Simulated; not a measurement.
# Li2YFeC6N6: a trial structure relaxed, part 2 of 4

The task: take a trial cell of Li2YFeC6N6 to zero force and stress.

DFT PBE, scalar-relativistic, plane waves, PAW.

## 3. Coarse relaxation

Input file input.yaml:

```yaml
crystal:
  lattice:
    - [0.0, 5.318, 5.318]
    - [5.318, 0.0, 5.318]
    - [5.318, 5.318, 0.0]
  atoms:
    - { symbol: Li, position: [0.25, 0.25, 0.25] }
    - { symbol: Li, position: [0.75, 0.75, 0.75] }
    - { symbol: "Y", position: [0.5, 0.5, 0.5] }
    - { symbol: Fe, position: [0.0, 0.0, 0.0], spin: 4.0 }
    - { symbol: C, position: [0.81778864, 0.18221136, 0.18221136] }
    - { symbol: C, position: [0.18221136, 0.81778864, 0.18221136] }
    - { symbol: C, position: [0.18221136, 0.18221136, 0.81778864] }
    - { symbol: C, position: [0.18221136, 0.81778864, 0.81778864] }
    - { symbol: C, position: [0.81778864, 0.18221136, 0.81778864] }
    - { symbol: C, position: [0.81778864, 0.81778864, 0.18221136] }
    - { symbol: "N", position: [0.70778488, 0.29221512, 0.29221512] }
    - { symbol: "N", position: [0.29221512, 0.70778488, 0.29221512] }
    - { symbol: "N", position: [0.29221512, 0.29221512, 0.70778488] }
    - { symbol: "N", position: [0.29221512, 0.70778488, 0.70778488] }
    - { symbol: "N", position: [0.70778488, 0.29221512, 0.70778488] }
    - { symbol: "N", position: [0.70778488, 0.70778488, 0.29221512] }
basis:
  ecutwfc: 420
kpoints:
  mp_grid: { grid: [4, 4, 4] }
hamiltonian:
  xc: pbe
scf:
  occupations: { method: gaussian, width: 0.1 }
  lower_state_search: "off"
output:
  forces: true
  stress: true
  eigenvalues: true
  populations: true
magnetization:
  spin_polarized: true
relax:
  adjacent_minimum: "off"
  f_tol: 0.04
  max_steps: 70
  cell: { stress_tol: 0.4 }
```

Started as:

```
$ dft run input.yaml --threads 1 --pin off --max-ram 2560MiB --backend cpu --events-out ev --progress --plain --runs-dir out
```

Output:

```text
Warning: RAYON_NUM_THREADS=1 ignored (pool sized by the plan → 1); use --threads N
Engine: dft, x86_64-unknown-linux-gnu
Pseudopotentials: kind: paw
Pseudopotential: Li, paw, valence charge 3, recommended cutoff 420 eV (normal), Li.paw
Pseudopotential: Y, paw, valence charge 11, recommended cutoff 420 eV (normal), Y.paw
Pseudopotential: Fe, paw, valence charge 16, recommended cutoff 420 eV (normal), Fe.paw
Pseudopotential: C, paw, valence charge 4, recommended cutoff 420 eV (normal), C.paw
Pseudopotential: N, paw, valence charge 5, recommended cutoff 420 eV (normal), N.paw
Functional definition: PBE
  parameter kappa = 0.804
  parameter beta = 0.06672455060314922
  exchange = pbe_x(kappa = kappa, mu = beta*pi^2/3)
  correlation = pbe_c(beta = beta)
Crystal: 16 atoms, lattice volume = 300.798 Å³
Basis set: ecut = 420 eV, 5961 PW (Γ), exchange–correlation on 108×108×108 points (8 copies of the dense FFT grid, shifted against one another)
Bands: 62, of which v1, the nominal top of the filled ones, is band 44 counted from 1 (43 counted from 0)
Symmetry: 48 space group operations
Space group: Fm-3m (ITA 225), of the structure as read, at distance tolerance 6.7e-5 Å
Magnetic group: BNS 225.116 (UNI 1618), of the structure as read, at distance tolerance 6.7e-5 Å
k-points: 8 of 64
Non-local potential: Li, projectors of the file, l = 0: 3, l = 1: 2, l = 2: 1
Non-local potential: Y, projectors of the file, l = 0: 3, l = 1: 2, l = 2: 2, l = 3: 1
Non-local potential: Fe, projectors of the file, l = 0: 3, l = 1: 2, l = 2: 3, l = 3: 1
Non-local potential: C, projectors of the file, l = 0: 2, l = 1: 2, l = 2: 1
Non-local potential: N, projectors of the file, l = 0: 2, l = 1: 2, l = 2: 1
PAW form: soft (Blöchl's): semilocal exchange-correlation on the pseudo side does not see the compensation charge
PAW one-centre angular grid: Li, 110 points (default); XC on 64 Gauss nodes
PAW one-centre angular grid: Y, 590 points (default); XC on 64 Gauss nodes
PAW one-centre angular grid: Fe, 590 points (default); XC on 64 Gauss nodes
PAW one-centre angular grid: C, 110 points (default); XC on 64 Gauss nodes
PAW one-centre angular grid: N, 110 points (default); XC on 64 Gauss nodes
Initial density: superposition of atomic densities (chi_scale 0.1, normalization cell, long waves kept (reshape's long-wave potential 0.04 eV rms))
Starting moments: Σ|m| = 4 μB on 1 of 16 sites
Initial wavefunctions: pseudopotential atomic-orbital guess
Functional: x = pbe(κ = 0.804, μ = 0.2195149727645171), c = pbe(β = 0.06672455060314922)
SCF iter   1: F=—  HF=-12563.783790 eV  |F-HF|=—  |Δ(HF+E_count)|=         —  Δρ=1.26e-1 (↑4.02e-2 ↓1.26e-1)  dr2=8.41e1  dr2_m=9.71e0  M=1.000 μB ∫|m|=1.304 μB  β_m=0.30  ethr=3.10e-3  ⟨swp⟩=5.9  Hψ=4076  notcnv=0  defer=2
preconditioner: auto → Kerker (q_TF=auto, 2.219 Å⁻¹)  [metal: Δε(μ)=0.005 eV  Ē_g=9.675 eV  σ=0.100 eV  W_gap=0.03  n_scr=58 (ndim 8)  ℏωp=15.9 eV  f_vac=0.037  D(μ)=10.40/eV (n_scr^D=64)]
spin=Collinear: Kerker preconditioning applied to the charge; magnetization (m = ρ↑ − ρ↓) channel mixes plain (no charge-response kernel on spin).
SCF iter   2: F=—  HF=-12554.429080 eV  |F-HF|=—  |Δ(HF+E_count)|=    9.35e0  Δρ=1.05e-1 (↑1.05e-1 ↓4.07e-2)  dr2=2.97e1  dr2_m=8.98e0  M=0.623 μB ∫|m|=2.122 μB  β_m=0.30  ethr=3.10e-3  ⟨swp⟩=4.1  Hψ=2204  notcnv=0  defer=176
SCF iter   3: F=—  HF=-12552.292502 eV  |F-HF|=—  |Δ(HF+E_count)|=    2.14e0  Δρ=7.60e-2 (↑3.59e-2 ↓7.60e-2)  dr2=2.51e1  dr2_m=6.76e0  M=1.000 μB ∫|m|=1.823 μB  β_m=0.30  ethr=3.10e-3  ⟨swp⟩=3.4  Hψ=2081  notcnv=0  defer=148
SCF iter   4: F=—  HF=-12547.911927 eV  |F-HF|=—  |Δ(HF+E_count)|=    4.38e0  Δρ=9.19e-2 (↑9.19e-2 ↓1.92e-2)  dr2=1.98e1  dr2_m=7.61e0  M=0.300 μB ∫|m|=2.471 μB  β_m=0.30  ethr=3.10e-3  ⟨swp⟩=3.3  Hψ=1917  notcnv=0  defer=204
SCF iter   5: F=—  HF=-12547.298010 eV  |F-HF|=—  |Δ(HF+E_count)|=   6.14e-1  Δρ=6.43e-2 (↑2.50e-2 ↓6.43e-2)  dr2=8.53e0  dr2_m=5.37e0  M=1.000 μB ∫|m|=2.154 μB  β_m=0.30  ethr=3.10e-3  ⟨swp⟩=2.9  Hψ=2031  notcnv=0  defer=160
SCF iter   6: F=—  HF=-12547.881630 eV  |F-HF|=—  |Δ(HF+E_count)|=   5.84e-1  Δρ=8.32e-2 (↑8.32e-2 ↓2.02e-2)  dr2=1.85e1  dr2_m=7.00e0  M=0.028 μB ∫|m|=2.811 μB  β_m=0.30  ethr=3.10e-3  ⟨swp⟩=3.2  Hψ=1779  notcnv=0  defer=190
SCF iter   7: F=—  HF=-12546.463992 eV  |F-HF|=—  |Δ(HF+E_count)|=    1.42e0  Δρ=5.13e-2 (↑3.82e-2 ↓5.13e-2)  dr2=8.38e-1  dr2_m=5.51e0  M=0.668 μB ∫|m|=2.447 μB  β_m=0.30  ethr=3.10e-3  ⟨swp⟩=3.5  Hψ=1863  notcnv=0  defer=186
SCF iter   8: F=—  HF=-12547.041975 eV  |F-HF|=—  |Δ(HF+E_count)|=   5.78e-1  Δρ=4.44e-2 (↑3.10e-2 ↓4.44e-2)  dr2=7.55e-1  dr2_m=3.91e0  M=0.529 μB ∫|m|=2.061 μB  β_m=0.30  ethr=9.63e-4  ⟨swp⟩=2.3  Hψ=1255  notcnv=0  defer=183
Mixer restart at iter 8: flushing history
spin-set hold released at iteration 8 (the charge has settled, or the pull on large starting moments outlasts its swing): the magnetisation degrees of freedom join the quasi-Newton model from the next iteration; the mixer history was flushed
SCF iter   9: F=—  HF=-12547.535741 eV  |F-HF|=—  |Δ(HF+E_count)|=   4.94e-1  Δρ=4.84e-2 (↑4.84e-2 ↓2.48e-2)  dr2=1.78e0  dr2_m=3.68e0  M=0.071 μB ∫|m|=1.834 μB  β_m=0.65  ethr=8.68e-4  ⟨swp⟩=2.4  Hψ=1123  notcnv=0  defer=183
SCF iter  10: F=—  HF=-12549.998108 eV  |F-HF|=—  |Δ(HF+E_count)|=    2.46e0  Δρ=6.01e-2 (↑3.65e-2 ↓6.01e-2)  dr2=2.85e1  dr2_m=4.97e-1  M=0.994 μB ∫|m|=1.250 μB  β_m=0.16  ethr=8.68e-4  ⟨swp⟩=3.6  Hψ=2149  notcnv=0  defer=136  recentre
SCF iter  11: F=—  HF=-12547.938079 eV  |F-HF|=—  |Δ(HF+E_count)|=    2.06e0  Δρ=2.52e-2 (↑2.51e-2 ↓2.52e-2)  dr2=2.55e-2  dr2_m=1.73e0  M=0.149 μB ∫|m|=1.211 μB  β_m=0.39  ethr=8.68e-4  ⟨swp⟩=3.4  Hψ=1986  notcnv=0  defer=189
SCF iter  12: F=—  HF=-12548.399786 eV  |F-HF|=—  |Δ(HF+E_count)|=   4.62e-1  Δρ=8.73e-3 (↑8.73e-3 ↓1.28e-3)  dr2=2.32e-1  dr2_m=5.78e-2  M=0.026 μB ∫|m|=0.207 μB  β_m=0.38  ethr=2.94e-5  ⟨swp⟩=3.1  Hψ=2440  notcnv=0  defer=118
SCF iter  13: F=—  HF=-12548.401026 eV  |F-HF|=—  |Δ(HF+E_count)|=   1.24e-3  Δρ=4.53e-3 (↑4.53e-3 ↓8.41e-4)  dr2=6.59e-2  dr2_m=1.58e-2  M=0.067 μB ∫|m|=0.142 μB  β_m=0.69  ethr=2.94e-5  ⟨swp⟩=2.5  Hψ=1651  notcnv=0  defer=103
SCF iter  14: F=—  HF=-12548.405739 eV  |F-HF|=—  |Δ(HF+E_count)|=   4.71e-3  Δρ=1.01e-3 (↑7.76e-4 ↓1.01e-3)  dr2=2.02e-3  dr2_m=2.08e-3  M=0.139 μB ∫|m|=0.169 μB  β_m=0.75  ethr=2.94e-5  ⟨swp⟩=2.3  Hψ=1386  notcnv=0  defer=103
SCF iter  15: F=—  HF=-12548.407084 eV  |F-HF|=—  |Δ(HF+E_count)|=   1.35e-3  Δρ=7.42e-4 (↑7.42e-4 ↓1.74e-4)  dr2=2.93e-3  dr2_m=3.48e-4  M=0.194 μB ∫|m|=0.196 μB  β_m=0.88  ethr=2.32e-6  ⟨swp⟩=2.0  Hψ=1312  notcnv=0  defer=103
SCF iter  16: F=—  HF=-12548.408077 eV  |F-HF|=—  |Δ(HF+E_count)|=   9.93e-4  Δρ=5.22e-4 (↑5.22e-4 ↓2.25e-4)  dr2=2.04e-3  dr2_m=1.27e-4  M=0.252 μB ∫|m|=0.252 μB  β_m=0.94  ethr=2.32e-6  ⟨swp⟩=2.2  Hψ=1167  notcnv=0  defer=103
SCF iter  17: F=—  HF=-12548.413198 eV  |F-HF|=—  |Δ(HF+E_count)|=   5.12e-3  Δρ=4.21e-4 (↑4.21e-4 ↓1.69e-4)  dr2=1.20e-3  dr2_m=1.99e-4  M=0.436 μB ∫|m|=0.436 μB  β_m=0.97  ethr=2.32e-6  ⟨swp⟩=2.6  Hψ=1555  notcnv=0  defer=103
SCF iter  18: F=—  HF=-12548.414184 eV  |F-HF|=—  |Δ(HF+E_count)|=   9.86e-4  Δρ=4.18e-4 (↑3.00e-4 ↓4.18e-4)  dr2=1.70e-3  dr2_m=2.89e-4  M=0.613 μB ∫|m|=0.613 μB  β_m=0.90  ethr=1.38e-6  ⟨swp⟩=3.2  Hψ=1874  notcnv=0  defer=108
SCF iter  19: F=—  HF=-12548.416509 eV  |F-HF|=—  |Δ(HF+E_count)|=   2.32e-3  Δρ=1.53e-4 (↑1.29e-4 ↓1.53e-4)  dr2=8.23e-4  dr2_m=1.40e-5  M=0.517 μB ∫|m|=0.517 μB  β_m=0.38  ethr=1.38e-6  ⟨swp⟩=2.9  Hψ=1633  notcnv=0  defer=108
SCF iter  20: F=—  HF=-12548.415129 eV  |F-HF|=—  |Δ(HF+E_count)|=   1.38e-3  Δρ=2.66e-4 (↑2.66e-4 ↓1.55e-4)  dr2=1.07e-3  dr2_m=5.68e-5  M=0.566 μB ∫|m|=0.566 μB  β_m=0.65  ethr=9.45e-7  ⟨swp⟩=2.2  Hψ=1657  notcnv=0  defer=117
SCF iter  21: F=—  HF=-12548.415808 eV  |F-HF|=—  |Δ(HF+E_count)|=   6.79e-4  Δρ=1.37e-4 (↑1.37e-4 ↓8.95e-5)  dr2=1.81e-4  dr2_m=2.48e-5  M=0.541 μB ∫|m|=0.541 μB  β_m=0.83  ethr=9.45e-7  ⟨swp⟩=2.2  Hψ=1264  notcnv=0  defer=117
SCF iter  22: F=—  HF=-12548.416231 eV  |F-HF|=—  |Δ(HF+E_count)|=   4.23e-4  Δρ=6.36e-5 (↑6.36e-5 ↓5.16e-5)  dr2=3.32e-5  dr2_m=5.63e-6  M=0.524 μB ∫|m|=0.524 μB  β_m=0.74  ethr=2.08e-7  ⟨swp⟩=2.2  Hψ=1486  notcnv=0  defer=117
SCF iter  23: F=—  HF=-12548.416241 eV  |F-HF|=—  |Δ(HF+E_count)|=   1.01e-5  Δρ=2.73e-5 (↑2.32e-5 ↓2.73e-5)  dr2=9.64e-6  dr2_m=1.13e-6  M=0.507 μB ∫|m|=0.507 μB  β_m=0.87  ethr=3.81e-8  ⟨swp⟩=2.9  Hψ=1655  notcnv=0  defer=115
SCF iter  24: F=—  HF=-12548.416251 eV  |F-HF|=—  |Δ(HF+E_count)|=   9.96e-6  Δρ=1.46e-5 (↑1.46e-5 ↓1.30e-5)  dr2=2.34e-7  dr2_m=4.97e-7  M=0.509 μB ∫|m|=0.509 μB  β_m=0.92  ethr=1.11e-8  ⟨swp⟩=2.4  Hψ=1250  notcnv=0  defer=109
SCF iter  25: F=—  HF=-12548.416260 eV  |F-HF|=—  |Δ(HF+E_count)|=   8.79e-6  Δρ=6.36e-6 (↑6.36e-6 ↓5.51e-6)  dr2=4.52e-7  dr2_m=6.59e-10  M=0.513 μB ∫|m|=0.513 μB  β_m=0.76  ethr=1.15e-10  ⟨swp⟩=14.0  Hψ=5498  notcnv=0
SCF iter  26: F=—  HF=-12548.416260 eV  |F-HF|=—  |Δ(HF+E_count)|=   1.51e-8  Δρ=1.63e-6 (↑1.63e-6 ↓1.54e-6)  dr2=1.21e-7  dr2_m=4.17e-10  M=0.512 μB ∫|m|=0.513 μB  β_m=0.88  ethr=2.69e-10  ⟨swp⟩=2.0  Hψ=1313  notcnv=0
SCF iter  27: F=-12548.416259 eV  HF=-12548.416259 eV  |F-HF|=7.14e-9  |Δ(HF+E_count)|=   2.48e-8  Δρ=7.58e-7 (↑7.28e-7 ↓7.58e-7)  dr2=9.62e-9  dr2_m=3.94e-11  M=0.513 μB ∫|m|=0.513 μB  ethr=1.15e-10  ⟨swp⟩=3.8  Hψ=2383  notcnv=0
SCF 1 converged in 27 iterations: F = -12548.416259 eV  dr2 = 9.62e-9
relax step   1: F+E_penalty+E_count = -12548.41625949 eV  Δ(F+E_penalty+E_count) = +0.000e0 eV  max|allowed force component| = 1.942e0 eV/Å  Δτ_max = 0.0000 Å  P = +3.526 GPa  Ω = 300.798 Å³  (27 SCF iters, dr2 threshold 1.00e-7 eV, accepted)
[... 30 lines left out ...]
relax step   2: F+E_penalty+E_count = -12549.18763736 eV  Δ(F+E_penalty+E_count) = -7.714e-1 eV  max|allowed force component| = 6.116e-1 eV/Å  Δτ_max = 0.1256 Å  P = -1.852 GPa  Ω = 327.888 Å³  energy of the carried Pulay correction = -4.749e-2 eV  (17 SCF iters, dr2 threshold 1.60e-6 eV, accepted)
[... 19 lines left out ...]
relax step   3: F+E_penalty+E_count = -12549.31240625 eV  Δ(F+E_penalty+E_count) = -1.248e-1 eV  max|allowed force component| = 1.767e-1 eV/Å  Δτ_max = 0.0148 Å  P = -0.563 GPa  Ω = 318.053 Å³  energy of the carried Pulay correction = -3.073e-2 eV  (11 SCF iters, dr2 threshold 1.60e-6 eV, accepted)
[... 17 lines left out ...]
relax step   4: F+E_penalty+E_count = -12549.32775759 eV  Δ(F+E_penalty+E_count) = -1.535e-2 eV  max|allowed force component| = 1.918e-2 eV/Å  Δτ_max = 0.0050 Å  P = -0.081 GPa  Ω = 314.634 Å³  energy of the carried Pulay correction = -2.478e-2 eV  (10 SCF iters, dr2 threshold 1.60e-6 eV, accepted)
[... 19 lines left out ...]
relax step   5: F+E_penalty+E_count = -12549.35874332 eV  Δ(F+E_penalty+E_count) = -3.099e-2 eV  max|allowed force component| = 1.982e-2 eV/Å  Δτ_max = 0.0000 Å  P = +0.071 GPa  Ω = 314.634 Å³  stress off target by 7.07e-2 GPa  SCF on the basis re-selected at this cell (its energy is not comparable with the rows above)  (12 SCF iters)
basis re-selected at this cell: Δ(F+E_penalty+E_count) = -3.099e-2 eV, ΔP = +0.152 GPa vs the last step (what re-selecting the basis moved, of the pressure what is left beyond the Pulay correction that the steps carried, after the strain that the cell walked since its last selection, with what the two solves' SCF thresholds leave and, on support functions, any second-order correction that the steps lacked; it is no measure of the basis error at this ecutwfc). This SCF's stress stands 7.07e-2 GPa from its target on what of the cell is left free (relax.cell.stress_tol is 4.00e-1 GPa) and its largest allowed force component is 1.98e-2 eV/Å (relax.f_tol is 4.00e-2 eV/Å): within both
SCF converged after 12 iterations
Magnetization: 0.5327 μB (43.7663 up, 43.2337 down)
Absolute magnetization: 0.5336 μB (∫|ρ↑−ρ↓|, with the PAW one-centre terms)
Spin contamination: 0.0087 ħ² per cell (⟨S²⟩ above its minimum at these occupations)
Per-site moments (μB) at R_I (Å): [(0.13097427179765916, 1.5811369308732868), (0.13097427179765922, 1.5811369308732863), (0.0011394074881580947, 0.9696763008722197), (0.0004490834186593913, 0.7709443038065329), (0.0015835529180345145, 0.4861871456910835), (0.0015835529180345035, 0.4861871456910835), (0.0015835529180345089, 0.48618714569108323), (0.0015835529180345195, 0.4861871456910827), (0.001583552918034521, 0.4861871456910827), (0.0015835529180345082, 0.4861871456910827), (0.0018527003932496612, 0.4861871456910835), (0.0018527003932497104, 0.4861871456910835), (0.0018527003932496862, 0.48618714569108323), (0.001852700393249694, 0.4861871456910827), (0.001852700393249676, 0.4861871456910827), (0.0018527003932497094, 0.4861871456910827)]
Free energy (F): -12549.358743 eV
Harris-Foulkes:  -12549.358743 eV  (|F-HF|=1.28e-9)
Internal energy: -12549.339217 eV  (E = F + TS)
E sigma→0 (E₀):  -12549.348980 eV
Entropy (-TS):   -0.019526 eV (-1.220 meV/atom)
Fermi energy:    4.258749 eV
--- Per-component energies (eV) ---
  E_band       = -1192.792429
  E_kinetic    = 1989.189292
  E_local      = -10244.089215  (includes V_loc(G=0)·N_el)
  E_nonlocal   = 637.372009
  E_hartree    = 4057.149316
  E_xc         = -946.797730
  E_vxc        = -1172.660979  (∫ρ·V_xc dr)
  E_paw        = -5583.620392  (= ΣΔE_a)
  E_vpaw       = -516.903836  (= ΣTr[D̂ρ^β])
  E_aug_tail   = 0.001548  (compensation charges beyond the density's cutoff)
  E_ewald      = -2458.544046
  E_smearing   = -0.019526  (= −TS)
  E_closure    = 0.000000  (closes the sum)
  Σ components = -12549.358743   (vs F -12549.358743, Δ=0.00e0)
--- Forces (eV/Å), atoms counted from 1 ---
  atom   1  Li    -0.00000000    -0.00000000    -0.00000000
  atom   2  Li     0.00000000     0.00000000     0.00000000
  atom   3  Y      0.00000000     0.00000000     0.00000000
  atom   4  Fe    -0.00000000     0.00000000     0.00000000
  atom   5  C      0.01981787    -0.00000000    -0.00000000
  atom   6  C     -0.00000000     0.01981787    -0.00000000
  atom   7  C     -0.00000000    -0.00000000     0.01981787
  atom   8  C     -0.01981787     0.00000000     0.00000000
  atom   9  C      0.00000000    -0.01981787     0.00000000
  atom  10  C      0.00000000     0.00000000    -0.01981787
  atom  11  N     -0.01842777    -0.00000000    -0.00000000
  atom  12  N      0.00000000    -0.01842777     0.00000000
  atom  13  N      0.00000000     0.00000000    -0.01842777
  atom  14  N      0.01842777     0.00000000     0.00000000
  atom  15  N     -0.00000000     0.01842777    -0.00000000
  atom  16  N     -0.00000000    -0.00000000     0.01842777
  max |Σ_I F_I| component: 2.78e-17 eV/Å
--- Stress (GPa, compression-positive) ---
        0.070693      -0.000000      -0.000000
       -0.000000       0.070693      -0.000000
       -0.000000      -0.000000       0.070693
  P = ⅓ Tr σ = 0.0707 GPa (0.707 kbar)
--- Band table (eV; the first three rows and the last of 16) ---
  k-point 0 ↑: bands = ["-85.0424", "-51.1150", "-51.1150", "-51.1150", "-46.0481", "-46.0481", "-40.2420", "-20.3353", "-20.3353", "-20.3353", "-15.9821", "-15.7665", "-15.7665", "-15.7453", "-15.7453", "-15.7453", "-7.3655", "-5.1365", "-5.1365", "-4.9056", "-4.9056", "-4.9056", "-4.1652", "-3.2347", "-3.2347", "-3.2347", "-3.1606", "-3.1606", "-2.5314", "-2.5314", "-2.5314", "-1.8658", "-1.8658", "-1.8658", "-1.3693", "-1.3693", "-1.3693", "-1.3491", "-1.3491", "-1.3491", "0.5164", "0.5164", "0.5164", "3.4574", "4.4542", "4.4542", "4.4542", "4.5388", "5.4889", "5.4889", "5.9587", "5.9587", "5.9587", "6.4762", "6.4762", "6.4762", "6.5988", "6.5988", "6.5988", "7.2928", "7.2928", "7.2928"]
[... 3 lines left out ...]
--- Relaxed structure (4 steps of the walk, 4 accepted, 1 SCFs on fresh bases) ---
  F+E_penalty+E_count = -12549.35874332 eV   max|allowed force component| = 1.982e-2 eV/Å   (the final SCF, on the basis selected at the relaxed cell)
  cell:  # Å, volume = 314.6345 Å³
    - [-6.878751884708954e-34, 5.398321819078391, 5.398321819078391]
    - [5.398321819078391, 3.324730215494363e-33, 5.398321819078391]
    - [5.398321819078391, 5.398321819078391, 5.987062138652319e-34]
  atoms:
    - { symbol: Li, position: [0.24999999999999997, 0.24999999999999997, 0.24999999999999997] }
    - { symbol: Li, position: [0.75, 0.75, 0.75] }
    - { symbol: Y, position: [0.49999999999999994, 0.49999999999999994, 0.49999999999999994] }
    - { symbol: Fe, position: [-6.116221356631143e-20, 1.223244271326241e-19, 1.6309923617683316e-19] }
    - { symbol: C, position: [0.8268947322285696, 0.17310526777143015, 0.1731052677714301] }
    - { symbol: C, position: [0.17310526777143015, 0.8268947322285696, 0.1731052677714301] }
    - { symbol: C, position: [0.17310526777143015, 0.17310526777143015, 0.8268947322285696] }
    - { symbol: C, position: [0.1731052677714301, 0.8268947322285697, 0.8268947322285697] }
    - { symbol: C, position: [0.8268947322285697, 0.1731052677714301, 0.8268947322285697] }
    - { symbol: C, position: [0.8268947322285697, 0.8268947322285697, 0.1731052677714301] }
    - { symbol: N, position: [0.7177278888829025, 0.2822721111170974, 0.28227211111709744] }
    - { symbol: N, position: [0.2822721111170974, 0.7177278888829025, 0.28227211111709744] }
    - { symbol: N, position: [0.2822721111170974, 0.2822721111170974, 0.7177278888829025] }
    - { symbol: N, position: [0.2822721111170974, 0.7177278888829025, 0.7177278888829024] }
    - { symbol: N, position: [0.7177278888829025, 0.2822721111170974, 0.7177278888829024] }
    - { symbol: N, position: [0.7177278888829025, 0.7177278888829025, 0.2822721111170974] }
--- Löwdin populations: 16 sites ---
  site symbol       q [e]    m [muB]
     0     Li      2.5004     0.2355
     1     Li      2.5004     0.2355
     2      Y      9.8729     0.0129
     3     Fe     15.5824    -0.0002
     4      C      3.9918     0.0031
     5      C      3.9918     0.0031
     6      C      3.9918     0.0031
     7      C      3.9918     0.0031
     8      C      3.9918     0.0031
     9      C      3.9918     0.0031
    10      N      5.3264     0.0030
    11      N      5.3264     0.0030
    12      N      5.3264     0.0030
    13      N      5.3264     0.0030
    14      N      5.3264     0.0030
    15      N      5.3264     0.0030
  spilling = 0.007300 (of n_electrons = 87.000000)
```

Wall time 97 s (1 thread of Intel Xeon 6975P-C (Granite Rapids), shared host); peak memory 0.87 GiB.

The steps of the relaxation:

| step | energy from step 1 (eV/cell) | largest force component (eV/Å) | pressure (GPa) | volume (Å³) |
| --- | --- | --- | --- | --- |
| 1 | 0.0000 | 1.9420 | 3.53 | 300.80 |
| 2 | -0.7714 | 0.6117 | -1.85 | 327.89 |
| 3 | -0.8961 | 0.1767 | -0.56 | 318.05 |
| 4 | -0.9115 | 0.0192 | -0.08 | 314.63 |
| 5 | -0.9425 | 0.0198 | 0.07 | 314.63 |

Step 1 is the start. Step 5 repeats the geometry before it on a plane-wave basis chosen anew for that cell, so its energy need not be comparable with the rows above.

|  | before | after | change |
| --- | --- | --- | --- |
| a (Å) | 7.521 | 7.634 | +1.5 % |
| b (Å) | 7.521 | 7.634 | +1.5 % |
| c (Å) | 7.521 | 7.634 | +1.5 % |
| volume (Å³/atom) | 18.80 | 19.66 | +4.6 % |
| shortest distance (Å) | 1.170 | 1.179 | +0.7 % |
| space group (0.01 Å) | Fm-3m | Fm-3m | same |

Forces and stress were held to the start's 48 operations: a distortion of lower symmetry was not tested.

Per atom:

```csv
atom,moment in the atom's sphere (μB),Löwdin electrons
Li1,0.13,2.50
Li2,0.13,2.50
Y3,0.00,9.87
Fe4,0.00,15.58
C5,0.00,3.99
C6,0.00,3.99
C7,0.00,3.99
C8,0.00,3.99
C9,0.00,3.99
C10,0.00,3.99
N11,0.00,5.33
N12,0.00,5.33
N13,0.00,5.33
N14,0.00,5.33
N15,0.00,5.33
N16,0.00,5.33
```

The Löwdin counts miss 0.63 of the 87 electrons, which the atomic orbitals do not span, so they are no charges.

[end of part 2 of 4]
